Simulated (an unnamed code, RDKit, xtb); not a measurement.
# AlSbH5Te: from the formula to a structure, part 2 of 2

Given the formula AlSbH5Te (odd number of electrons) and nothing else, which arrangement of the atoms is the most stable in the gas at 298.15 K, and what are its properties?

xtb, the unnamed code and PySCF; isolated molecules. Earlier steps stand in the parts before.

### Step 10. Energies at the top level

Single points at CCSD(T)/def2-SVP + MP2/def2-TZVPP - MP2/def2-SVP on the refined geometries decide the order.

c980b, CCSD(T)/def2-SVP:

File input.yaml:

```yaml
crystal:
  periodic: [false, false, false]
  atoms:
    - {symbol: Al, position_ang: [-0.342593, 0.289239, -0.645519]}
    - {symbol: Sb, position_ang: [0.870422, -2.210081, -0.360136]}
    - {symbol: Te, position_ang: [1.393546, 1.130636, 1.133079]}
    - {symbol: H, position_ang: [-0.044251, 0.742168, -2.138703]}
    - {symbol: H, position_ang: [-1.785746, 0.114377, -0.003115]}
    - {symbol: H, position_ang: [2.552792, 1.361139, -0.042751]}
    - {symbol: H, position_ang: [2.550544, -1.911002, -0.461059]}
    - {symbol: H, position_ang: [0.915400, -2.483371, 1.325921]}
basis:
  gaussian:
    orbitals: def2-SVP
correlation:
  method: ccsd_t
  frozen_orbitals: {H: 0, Al: 5, Sb: 4, Te: 4}
scf:
  omitted_lower_state_checks: [cluster_reference]
magnetization:
  spin_polarized: true
  initial_magnetization: 1
```

Launch:

```console
$ dft run input.yaml --threads 2 --pin off --max-ram 4350MiB --events-out events.jsonl --progress --plain --runs-dir runs
```

The log of the run, shortened:

```text
Warning: RAYON_NUM_THREADS=2 ignored (pool sized by the plan → 2); use --threads N
Functional definition: HF
  name "HF"
[...]
1084 factors; integrals over basis functions are off by at most 1.1e-3 eV
[...]
mean field -20435.46192217 eV, -750.9893739860 hartree, gradient 2.8e-6 eV, S^2 0.774754; 0 other end points of the search recorded, 0 dependent functions left out
13 core orbitals not correlated: weight in the atoms' cores, before any rotation towards them, 1.000 or more for the frozen orbitals, at most 0.000 for the correlated occupied ones
reference -20435.46192217 eV, -750.9893739860 hartree; 20, 19 occupied and 62, 63 virtual orbitals, 1084 factors
second order -8.51588845 eV of doubles, -0.00000000 eV of singles
cycle   1  -9.44406663 eV  change   -9.3e-1 eV  update   9.6e-2
[...]
cycle  11  -9.91149132 eV  change   -1.2e-5 eV  update   3.3e-5
perturbative correction -0.29605842 eV, -0.0108799461 hartree
Total energy: -20445.66947190 eV, -751.3644945199 hartree
Checks for a lower state left out: cluster_reference
```

Run time: 38 s. Hardware: 2 threads of Arm Neoverse V1, shared host; peak memory 0.85 GiB.

### Step 11. c980b at MP2/def2-TZVPP

input.yaml, as its differences from that of step 10:

```diff
@@ -12,11 +12,4 @@
 basis:
-  gaussian:
-    orbitals: def2-SVP
-correlation:
-  method: ccsd_t
-  frozen_orbitals: {H: 0, Al: 5, Sb: 4, Te: 4}
-scf:
-  omitted_lower_state_checks: [cluster_reference]
-magnetization:
-  spin_polarized: true
-  initial_magnetization: 1
+  gaussian: {orbitals: def2-TZVPP}
+magnetization: {spin_polarized: true, initial_magnetization: 1}
+correlation: {method: mp2, frozen_orbitals: {H: 0, Al: 5, Sb: 4, Te: 4}}
```

Launch:

```console
$ dft run input.yaml --threads 2 --pin off --max-ram 4350MiB --events-out events.jsonl --progress --plain --runs-dir runs
```

The log of the run:

```text
Warning: RAYON_NUM_THREADS=2 ignored (pool sized by the plan → 2); use --threads N
[... 2 set-up lines as earlier in the session ...]
  exchange = exact_x
  correlation = 0
1559 factors; integrals over basis functions are off by at most 1.2e-3 eV
mean field evaluation 1: about -20437.0037 eV, gradient 9.8e0 eV
mean field evaluation 2: about -20437.0172 eV, gradient 9.8e0 eV
mean field evaluation 4: about -20438.3081 eV, gradient 2.1e0 eV
mean field evaluation 8: about -20438.3548 eV, gradient 2.2e-1 eV
mean field -20438.35948193 eV, -751.0958573434 hartree, gradient 2.8e-6 eV, S^2 0.780861; 0 other end points of the search recorded, 0 dependent functions left out
13 core orbitals not correlated: weight in the atoms' cores, before any rotation towards them, 1.000 or more for the frozen orbitals, at most 0.000 for the correlated occupied ones
reference -20438.35948193 eV, -751.0958573434 hartree; 20, 19 occupied and 179, 180 virtual orbitals, 1559 factors
second order -24.71555318 eV of doubles, -0.00000000 eV of singles
Total energy: -20463.07503511 eV, -752.0041371698 hartree
```

It took 11 s on 2 threads of Arm Neoverse V1, shared host; peak memory 0.67 GiB.

### Step 12. c107 at CCSD(T)/def2-SVP

File input.yaml:

```yaml
crystal:
  periodic: [false, false, false]
  atoms:
    - {symbol: Al, position_ang: [-0.235204, -0.455893, -1.589410]}
    - {symbol: Sb, position_ang: [-0.434171, 0.084670, 2.203034]}
    - {symbol: Te, position_ang: [1.487798, 0.811897, 0.301401]}
    - {symbol: H, position_ang: [-1.461700, 1.257784, 1.476811]}
    - {symbol: H, position_ang: [0.845351, -1.153536, -2.538471]}
    - {symbol: H, position_ang: [-0.946429, 0.905236, -2.039400]}
    - {symbol: H, position_ang: [-1.053634, -1.384693, -0.559727]}
    - {symbol: H, position_ang: [2.420300, -0.521154, 0.675772]}
basis:
  gaussian:
    orbitals: def2-SVP
magnetization:
  spin_polarized: true
  initial_magnetization: 1
correlation:
  method: ccsd_t
  frozen_orbitals: {H: 0, Al: 5, Sb: 4, Te: 4}
scf:
  omitted_lower_state_checks: [cluster_reference]
```

Launch:

```console
$ dft run input.yaml --threads 2 --pin off --max-ram 4350MiB --events-out events.jsonl --progress --plain --runs-dir runs
```

The log of the run, shortened:

```text
Warning: RAYON_NUM_THREADS=2 ignored (pool sized by the plan → 2); use --threads N
[... 2 set-up lines as earlier in the session ...]
[...]
1083 factors; integrals over basis functions are off by at most 1.1e-3 eV
[...]
mean field -20435.40657648 eV, -750.9873400696 hartree, gradient 1.8e-6 eV, S^2 0.767473; 0 other end points of the search recorded, 0 dependent functions left out
13 core orbitals not correlated: weight in the atoms' cores, before any rotation towards them, 1.000 or more for the frozen orbitals, at most 0.000 for the correlated occupied ones
reference -20435.40657648 eV, -750.9873400696 hartree; 20, 19 occupied and 62, 63 virtual orbitals, 1083 factors
second order -8.37220126 eV of doubles, -0.00000000 eV of singles
cycle   1  -9.32146245 eV  change   -9.5e-1 eV  update   9.2e-2
[...]
cycle  10  -9.78384050 eV  change    1.7e-5 eV  update   2.6e-5
perturbative correction -0.27702342 eV, -0.0101804228 hartree
Total energy: -20445.46744039 eV, -751.3570699989 hartree
Checks for a lower state left out: cluster_reference
```

Wall time 37 s (2 threads of Arm Neoverse V1, shared host); peak memory 0.85 GiB.

### Step 13. Free energies and the winner

Energies in kcal/mol from c980b; G adds the thermal terms to the CCSD(T)/def2-SVP + MP2/def2-TZVPP - MP2/def2-SVP energy. The columns left of the relaxed level are at the tight-binding geometries.

```csv
label,SMILES,spin,GFN2-xTB,HF/STO-3G,r2SCAN-D4/def2-SVP,"r2SCAN-D4/def2-SVP, relaxed",HF/def2-SVP,MP2/def2-SVP,CCSD(T)/def2-SVP + MP2/def2-TZVPP - MP2/def2-SVP,G,share at equilibrium,T1
c980b,[SbH2][AlH2][TeH] ‡,doublet,0.0,0.0,0.0,0.0,0.0,0.0,0.0,0.0,99.9 %,0.016
c107,[AlH3][TeH][SbH] ‡,doublet,-21.9,-3.1,-4.5,7.9,1.3,4.6,5.1,4.0,0.1 %,0.011
c638b,[AlH3][Te][SbH2] ‡,doublet,-10.9,-0.1,-2.7,9.3,6.1,10.0,9.7,8.9,< 0.1 %,0.014
```

‡ marks the bonded skeleton alone, with all bonds drawn single: no Lewis structure was assigned that passes a check against the bond lengths.

Lowest found: c980b, `[SbH2][AlH2][TeH]` ‡, a doublet of point group C1. Bond lengths: Al1–Sb2 2.793 Å, Al1–Te3 2.624 Å, Al1–H4 1.589 Å, Al1–H5 1.589 Å, Te3–H6 1.667 Å, Sb2–H7 1.710 Å, Sb2–H8 1.709 Å. Angles: Sb2–Al1–Te3 86.0°, Al1–Sb2–H7 105.3°, Al1–Sb2–H8 104.8°, Sb2–Al1–H4 105.6°, Sb2–Al1–H5 104.8°, Te3–Al1–H4 114.9°, Te3–Al1–H5 111.2°, Al1–Te3–H6 91.5°, H7–Sb2–H8 93.5°, H4–Al1–H5 125.6°.

```xyz
8

Al   -0.3426    0.2892   -0.6455
Sb    0.8704   -2.2101   -0.3601
Te    1.3935    1.1306    1.1331
H    -0.0443    0.7422   -2.1387
H    -1.7857    0.1144   -0.0031
H     2.5528    1.3611   -0.0428
H     2.5505   -1.9110   -0.4611
H     0.9154   -2.4834    1.3259
```

‡ marks the bonded skeleton alone, with all bonds drawn single: no Lewis structure was assigned that passes a check against the bond lengths.

### Step 14. Density, orbitals and dipole (PBE0/def2-TZVPD)

File input.yaml:

```yaml
crystal:
  periodic: [false, false, false]
  atoms:
    - {symbol: Al, position_ang: [-0.342593, 0.289239, -0.645519]}
    - {symbol: Sb, position_ang: [0.870422, -2.210081, -0.360136]}
    - {symbol: Te, position_ang: [1.393546, 1.130636, 1.133079]}
    - {symbol: H, position_ang: [-0.044251, 0.742168, -2.138703]}
    - {symbol: H, position_ang: [-1.785746, 0.114377, -0.003115]}
    - {symbol: H, position_ang: [2.552792, 1.361139, -0.042751]}
    - {symbol: H, position_ang: [2.550544, -1.911002, -0.461059]}
    - {symbol: H, position_ang: [0.915400, -2.483371, 1.325921]}
basis:
  gaussian: {orbitals: def2-TZVPD}
magnetization: {spin_polarized: true, initial_magnetization: 1}
hamiltonian: {xc: pbe0}
output: {forces: true, orbitals: {seedname: orbitals}}
```

Launch:

```console
$ dft run input.yaml --threads 2 --pin off --max-ram 4350MiB --events-out events.jsonl --progress --plain --runs-dir runs
```

The log of the run, shortened:

```text
Warning: RAYON_NUM_THREADS=2 ignored (pool sized by the plan → 2); use --threads N
Functional definition: PBE0
  name "PBE0"
[...]
1509 factors; their error is unknown
[...]
mean field -20506.84987189 eV, -753.6128327499 hartree, gradient 5.2e-5 eV, S^2 0.757482; 0 other end points of the search recorded, 0 dependent functions left out
[...]
reference -20506.84991682 eV, -753.6128344010 hartree; 33, 32 occupied and 170, 171 virtual orbitals, 1509 factors
Total energy: -20506.84991682 eV, -753.6128344010 hartree
Atom 0 at    -0.342593     0.289239    -0.645519 Å, force    -0.016832     0.087344     0.009526 eV/Å
Atom 1 at     0.870422    -2.210081    -0.360136 Å, force     0.161031     0.067633     0.165806 eV/Å
Atom 2 at     1.393546     1.130636     1.133079 Å, force     0.060746    -0.067501    -0.185485 eV/Å
Atom 3 at    -0.044251     0.742168    -2.138703 Å, force    -0.012631    -0.025434     0.043219 eV/Å
Atom 4 at    -1.785746     0.114377    -0.003115 Å, force     0.038531    -0.006992    -0.024153 eV/Å
Atom 5 at     2.552792     1.361139    -0.042751 Å, force    -0.104742    -0.020392     0.114582 eV/Å
Atom 6 at     2.550544    -1.911002    -0.461059 Å, force    -0.116541    -0.035392    -0.005579 eV/Å
Atom 7 at     0.915400    -2.483371     1.325921 Å, force    -0.009561     0.000734    -0.117916 eV/Å
Dipole moment:     0.178719    -0.197879     0.040656 e Å
```

Wall time 16 s (2 threads of Arm Neoverse V1, shared host); peak memory 0.78 GiB.

### Step 15. Frequencies after a tight-binding relaxation (GFN2-xTB)

File start.xyz:

```xyz
8
c980b
Al    -0.342593     0.289239    -0.645519
Sb     0.870422    -2.210081    -0.360136
Te     1.393546     1.130636     1.133079
H     -0.044251     0.742168    -2.138703
H     -1.785746     0.114377    -0.003115
H      2.552792     1.361139    -0.042751
H      2.550544    -1.911002    -0.461059
H      0.915400    -2.483371     1.325921
```

Launch:

```console
$ xtb start.xyz --gfn 2 --ohess tight --uhf 1
```

The log of the run, shortened:

```text
* xtb version 6.7.1
[...]
          :  # basis functions                  35          :
[...]
          :  # electrons                        19          :
[...]
          :  Hamiltonian                  GFN2-xTB          :
[...]
          :  net charge                          0          :
          :  unpaired electrons                  1          :
[...]
   *** convergence criteria satisfied after 16 iterations ***
[...]
   *** GEOMETRY OPTIMIZATION CONVERGED AFTER 62 ITERATIONS ***
[...]
   *** convergence criteria satisfied after 3 iterations ***
[...]
         ::                     SUMMARY                     ::
         :::::::::::::::::::::::::::::::::::::::::::::::::::::
         :: total energy              -8.912084908717 Eh    ::
         :: gradient norm              0.000123071986 Eh/a0 ::
         :: HOMO-LUMO gap              2.811120157662 eV    ::
         ::.................................................::
         :: SCC energy                -8.945464943108 Eh    ::
         :: -> isotropic ES            0.035771348740 Eh    ::
         :: -> anisotropic ES          0.003911171847 Eh    ::
         :: -> anisotropic XC         -0.007837528975 Eh    ::
         :: -> dispersion             -0.007541803878 Eh    ::
         :: repulsion energy           0.033380034391 Eh    ::
         :: add. restraining           0.000000000000 Eh    ::
         :: total charge               0.000000000172 e     ::
         :::::::::::::::::::::::::::::::::::::::::::::::::::::
[...]
        10        1.0000           -0.3407307              -9.2718 (HOMO)
        11                         -0.2374239              -6.4606 (LUMO)
[...]
     #   Z          covCN         q      C6AA      α(0)
     1  13          3.499     0.285    95.232    19.886
     2  51          2.729     0.342   360.390    36.154
     3  52          1.849    -0.015   422.700    38.001
     4   1          0.877    -0.217    12.240     5.477
     5   1          0.877    -0.213    11.880     5.396
     6   1          0.950     0.013     2.831     2.630
     7   1          0.936    -0.096     5.416     3.639
     8   1          0.936    -0.100     5.573     3.691
[...]
          | TOTAL ENERGY               -8.912084908724 Eh   |
          | TOTAL ENTHALPY             -8.873734858506 Eh   |
          | TOTAL FREE ENERGY          -8.919628355340 Eh   |
          | GRADIENT NORM               0.000123085045 Eh/α |
[...]
```

### Step 16. The cation at the same geometry (PBE0/def2-TZVPD)

input.yaml, as its differences from that of step 14:

```diff
@@ -13,4 +13,3 @@
   gaussian: {orbitals: def2-TZVPD}
-magnetization: {spin_polarized: true, initial_magnetization: 1}
+total_charge: 1
 hamiltonian: {xc: pbe0}
-output: {forces: true, orbitals: {seedname: orbitals}}
```

Launch:

```console
$ dft run input.yaml --threads 2 --pin off --max-ram 4350MiB --events-out events.jsonl --progress --plain --runs-dir runs
```

The log of the run:

```text
Warning: RAYON_NUM_THREADS=2 ignored (pool sized by the plan → 2); use --threads N
[... 2 set-up lines as earlier in the session ...]
  parameter a = 0.25
  parameter kappa = 0.804
  parameter beta = 0.06672455060314922
  exchange = (1 - a)*pbe_x(kappa = kappa, mu = beta*pi^2/3) + a*exact_x
  correlation = pbe_c(beta = beta)
1509 factors; their error is unknown
mean field evaluation 1: about -20497.0935 eV, gradient 2.3e1 eV
mean field evaluation 2: about -20495.7357 eV, gradient 3.4e1 eV
mean field evaluation 4: about -20498.5612 eV, gradient 5.0e0 eV
mean field evaluation 8: about -20498.6518 eV, gradient 6.8e-2 eV
mean field evaluation 16: about -20498.9756 eV, gradient 4.5e-4 eV
mean field -20498.97559103 eV, -753.3234582656 hartree, gradient 1.7e-5 eV, S^2 0.000000; 0 other end points of the search recorded, 0 dependent functions left out
reference -20498.97562902 eV, -753.3234596617 hartree; 32, 32 occupied and 171, 171 virtual orbitals, 1509 factors
Total energy: -20498.97562902 eV, -753.3234596617 hartree
```

Wall time 5.4 s (2 threads of Arm Neoverse V1, shared host).

Difference from the parent: 7.87 eV. Only this spin of the product was run; a higher spin can lie lower.

### Step 17. The anion at the same geometry (PBE0/def2-TZVPD)

input.yaml, as its differences from that of step 16:

```diff
@@ -12,4 +12,8 @@
 basis:
-  gaussian: {orbitals: def2-TZVPD}
-total_charge: 1
-hamiltonian: {xc: pbe0}
+  gaussian:
+    orbitals: def2-TZVPD
+total_charge: -1
+hamiltonian:
+  xc: {name: PBE0}
+scf:
+  lower_state_search: off
```

Launch:

```console
$ dft run input.yaml --threads 2 --pin off --max-ram 4350MiB --events-out events.jsonl --progress --plain --runs-dir runs
```

The log of the run, shortened:

```text
Warning: RAYON_NUM_THREADS=2 ignored (pool sized by the plan → 2); use --threads N
[... 2 set-up lines as earlier in the session ...]
[...]
1509 factors; their error is unknown
[...]
mean field -20509.17715666 eV, -753.6983588878 hartree, gradient 4.3e-6 eV, S^2 0.000000; 0 other end points of the search recorded, 0 dependent functions left out
reference -20509.17721071 eV, -753.6983608741 hartree; 33, 33 occupied and 170, 170 virtual orbitals, 1509 factors
Total energy: -20509.17721071 eV, -753.6983608741 hartree
Checks for a lower state left out: stability, starts, cluster_reference, orbital_swaps, neighbouring_geometries, increment
```

Run time: 3.6 s. Hardware: 2 threads of Arm Neoverse V1, shared host.

Parent less the species with the added electron: 2.33 eV.

### Step 18. The quartet at the same geometry (PBE0/def2-TZVPD)

input.yaml, as its differences from that of step 17:

```diff
@@ -14,6 +14,6 @@
     orbitals: def2-TZVPD
-total_charge: -1
+magnetization:
+  spin_polarized: true
+  initial_magnetization: 3
 hamiltonian:
   xc: {name: PBE0}
-scf:
-  lower_state_search: off
```

Launch:

```console
$ dft run input.yaml --threads 2 --pin off --max-ram 4350MiB --events-out events.jsonl --progress --plain --runs-dir runs
```

The log of the run, shortened:

```text
Warning: RAYON_NUM_THREADS=2 ignored (pool sized by the plan → 2); use --threads N
[... 7 set-up lines as earlier in the session ...]
1509 factors; their error is unknown
mean field evaluation 1: about -20500.8751 eV, gradient 1.1e1 eV
mean field evaluation 2: about -20501.3595 eV, gradient 1.1e1 eV
mean field evaluation 4: about -20502.1145 eV, gradient 1.2e0 eV
mean field evaluation 8: about -20502.1370 eV, gradient 1.2e-1 eV
mean field evaluation 16: about -20502.4649 eV, gradient 2.1e-3 eV
mean field evaluation 32: about -20502.4435 eV, gradient 9.9e-1 eV
mean field -20502.46494321 eV, -753.4516895932 hartree, gradient 3.3e-5 eV, S^2 3.761556; 8 other end points of the search recorded, 0 dependent functions left out
reference -20502.46499954 eV, -753.4516916632 hartree; 34, 31 occupied and 169, 172 virtual orbitals, 1509 factors
Total energy: -20502.46499954 eV, -753.4516916632 hartree
```

Wall time 27 s (2 threads of Arm Neoverse V1, shared host); peak memory 0.86 GiB.

It lies 4.38 eV above the doublet.

### Step 19. Summary of results

What follows sums up all 2 parts.

| quantity | value |
| --- | --- |
| lowest structure found | [SbH2][AlH2][TeH] ‡, doublet, C1 |
| next finalist | [AlH3][TeH][SbH] ‡, doublet, 4.0 kcal/mol higher in G |
| share at equilibrium, among the finalists | 99.9 % |
| funnel | 32 starts, 22 minima at GFN2-xTB, 14 screening runs, 2 rescued, 6 relaxed, 3 ranked |
| harmonic wavenumbers, lowest and highest (r2SCAN-D4/def2-SVP) | 68 and 2130 cm⁻¹ |
| rotational constants, same geometry | 0.1393, 0.01941, 0.01738 cm⁻¹ |
| dipole moment (PBE0/def2-TZVPD) | 1.30 D |
| HOMO energy (highest over α and β) (PBE0/def2-TZVPD) | -6.15 eV |
| LUMO energy (lowest over α and β) (PBE0/def2-TZVPD) | -3.89 eV |
| vertical ionisation energy (to the singlet cation) | 7.87 eV |
| vertical electron affinity | 2.33 eV |
| vertical quartet less doublet | +4.38 eV |

What this shows: `[SbH2][AlH2][TeH]` ‡ comes out lowest. Among the finalists first place is clear (4.0 kcal/mol); structures outside the list aren't covered. r2SCAN-D4/def2-SVP, relaxed, HF/def2-SVP and MP2/def2-SVP already put its bonding pattern lowest among the structures in one piece; GFN2-xTB favours the doublet [AlH3][TeH][SbH] ‡ (c670b, not a finalist); HF/STO-3G favours the doublet [SbH3][AlH2][Te] ‡ (c986a, not a finalist); r2SCAN-D4/def2-SVP favours the doublet [AlH3][TeH][SbH] ‡. Spin-orbit coupling, which matters for elements this heavy, is left out. 3 minima inside the window were never screened. The search is not exhaustive (a finite list of starts, one conformer a finalist), so a lower isomer can't be ruled out. Patterns outside the rules of the enumeration were met only by chance.

‡ marks the bonded skeleton alone, with all bonds drawn single: no Lewis structure was assigned that passes a check against the bond lengths.
